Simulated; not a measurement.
This script for a single point in a Gaussian basis of C₂H₄FSSb, SMILES F[C]([SbH2])=CS with the program through its Python package holds a mistake.

`c2h4fssb_energy.py`:
```python
"""Single point of C2H4FSSb in a Gaussian basis."""

from dataclasses import dataclass
import json

import dft as az
from ase import Atoms
import numpy as np


@dataclass(frozen=True)
class Settings:
    basis: str = "def2-SVP"
    functional: str = "r2scan"
    vdw: str = "d4"


opts = Settings()

atoms = Atoms(["F", "C", "Sb", "C", "S", "H", "H", "H", "H"], positions=[
    (-0.9475, -1.0951, 1.4939),
    (-0.1415, -0.3959, 0.657),
    (1.6024, 0.4793, 1.4724),
    (-0.3166, -0.277, -0.652),
    (-1.8654, -1.0141, -1.3851),
    (1.3623, 2.0009, 0.6168),
    (2.6561, -0.1909, 0.2011),
    (0.3415, 0.2567, -1.3014),
    (-2.6028, 0.1899, -1.1196),
])
system = az.Crystal.molecule_from_ase(atoms)

setup = (
    system.calculation()
    .basis(gaussian=opts.basis)
    .functional(opts.functional, dispersion=opts.vdw)
    .stress()
    .forces()
)
out = setup.run()
rep = out.report

print("reference energy %16.6f eV" % rep["reference_energy_ev"])
print("total energy     %16.6f eV" % rep["free_energy_ev"])
print("occupied (up, down):", rep["n_occupied"], " virtual:", rep["n_virtual"], " frozen:", rep["n_frozen"])

field = rep["mean_field"]
print("<S^2> =", round(abs(field["state"]["spin_squared"]), 4), " relativity:", field["relativity"])
print("passes:", field["passes"])
if "symmetry" in field:
    print("occupied orbitals by irrep:", field["symmetry"]["occupied"])

symbols = [site.symbol for site in system.cartesian_sites]
forces = np.array(rep["forces_ev_ang"])
print("largest force", round(float(np.linalg.norm(forces, axis=1).max()), 4), "eV/A, rms", round(float(np.sqrt((forces ** 2).mean())), 4))

charges = rep["charge_distribution"]
dipole = np.array(charges["dipole_moment_e_ang"]) * 4.803205
print("dipole (D): {:.3f} {:.3f} {:.3f}, length {:.3f}".format(*dipole, np.linalg.norm(dipole)))
print("atom  Mulliken   Lowdin")
for symbol, m, l in zip(symbols, charges["mulliken_charges_e"], charges["lowdin_charges_e"]):
    print(f"{symbol:4s} {m:9.3f} {l:8.3f}")
with open("c2h4fssb.json", "w") as handle:
    json.dump({k: rep[k] for k in ("free_energy_ev", "reference_energy_ev", "n_occupied", "n_virtual")}, handle, indent=1)
```

```console
$ python c2h4fssb_energy.py
Traceback (most recent call last):
  File "c2h4fssb_energy.py", line 40, in <module>
    out = setup.run()
  ...
dft.RefusalError: invalid value for `basis.gaussian`: such a run doesn't read output.stress; remove what it names
$ echo $?
1
```
(Library frames cut from the traceback.)

What is wrong, and how is it mended?

The fault: a molecule has no stress. The change:

Script `c2h4fssb_energy.py`:
```python
"""Single point of C2H4FSSb in a Gaussian basis."""

from dataclasses import dataclass
import json

import dft as az
from ase import Atoms
import numpy as np


@dataclass(frozen=True)
class Settings:
    basis: str = "def2-SVP"
    functional: str = "r2scan"
    vdw: str = "d4"


opts = Settings()

atoms = Atoms(["F", "C", "Sb", "C", "S", "H", "H", "H", "H"], positions=[
    (-0.9475, -1.0951, 1.4939),
    (-0.1415, -0.3959, 0.657),
    (1.6024, 0.4793, 1.4724),
    (-0.3166, -0.277, -0.652),
    (-1.8654, -1.0141, -1.3851),
    (1.3623, 2.0009, 0.6168),
    (2.6561, -0.1909, 0.2011),
    (0.3415, 0.2567, -1.3014),
    (-2.6028, 0.1899, -1.1196),
])
system = az.Crystal.molecule_from_ase(atoms)

setup = (
    system.calculation()
    .basis(gaussian=opts.basis)
    .functional(opts.functional, dispersion=opts.vdw)
    .forces()
)
out = setup.run()
rep = out.report

print("reference energy %16.6f eV" % rep["reference_energy_ev"])
print("total energy     %16.6f eV" % rep["free_energy_ev"])
print("occupied (up, down):", rep["n_occupied"], " virtual:", rep["n_virtual"], " frozen:", rep["n_frozen"])

field = rep["mean_field"]
print("<S^2> =", round(abs(field["state"]["spin_squared"]), 4), " relativity:", field["relativity"])
print("passes:", field["passes"])
if "symmetry" in field:
    print("occupied orbitals by irrep:", field["symmetry"]["occupied"])

symbols = [site.symbol for site in system.cartesian_sites]
forces = np.array(rep["forces_ev_ang"])
print("largest force", round(float(np.linalg.norm(forces, axis=1).max()), 4), "eV/A, rms", round(float(np.sqrt((forces ** 2).mean())), 4))

charges = rep["charge_distribution"]
dipole = np.array(charges["dipole_moment_e_ang"]) * 4.803205
print("dipole (D): {:.3f} {:.3f} {:.3f}, length {:.3f}".format(*dipole, np.linalg.norm(dipole)))
print("atom  Mulliken   Lowdin")
for symbol, m, l in zip(symbols, charges["mulliken_charges_e"], charges["lowdin_charges_e"]):
    print(f"{symbol:4s} {m:9.3f} {l:8.3f}")
with open("c2h4fssb.json", "w") as handle:
    json.dump({k: rep[k] for k in ("free_energy_ev", "reference_energy_ev", "n_occupied", "n_virtual")}, handle, indent=1)
```

The mended script runs so:

```console
$ python c2h4fssb_energy.py
reference energy    -22219.095643 eV
total energy        -22219.155762 eV
occupied (up, down): [32, 32]  virtual: [74, 74]  frozen: 0
<S^2> = 0.0  relativity: none
passes: {'evaluations': 16, 'products': 13}
occupied orbitals by irrep: [{'A': 32}, {'A': 32}]
largest force 3.1603 eV/A, rms 0.932
dipole (D): 1.071 1.761 0.165, length 2.068
atom  Mulliken   Lowdin
F       -0.185    0.099
C        0.108   -0.246
Sb       0.277    0.325
C       -0.193   -0.244
S       -0.093    0.190
H       -0.057   -0.069
H       -0.053   -0.065
H        0.090    0.004
H        0.106    0.006
```

File `c2h4fssb.json` afterwards:
```json
{
 "free_energy_ev": -22219.15576209481,
 "reference_energy_ev": -22219.095642972137,
 "n_occupied": [
  32,
  32
 ],
 "n_virtual": [
  74,
  74
 ]
}
```

Caveats:
- Total energies depend on the basis set; only differences at equal settings carry meaning.
- The geometry is a force-field or estimated start, not a minimum of this method, and the basis set is short of its limit.
- def2 sets replace the cores of elements past krypton by effective core potentials.
- The Löwdin charges here are taken after orthogonalising the functions within each atom; they differ from plain Löwdin charges, and their signs can be unphysical.
- Total less reference energy is the dispersion correction.
- Hardware and time: 8.8 s on 1 thread of Arm Neoverse V1, with other jobs on the host, peak memory 0.24 GiB.

(Lines on the test bed's own set-up are left out of the output.)
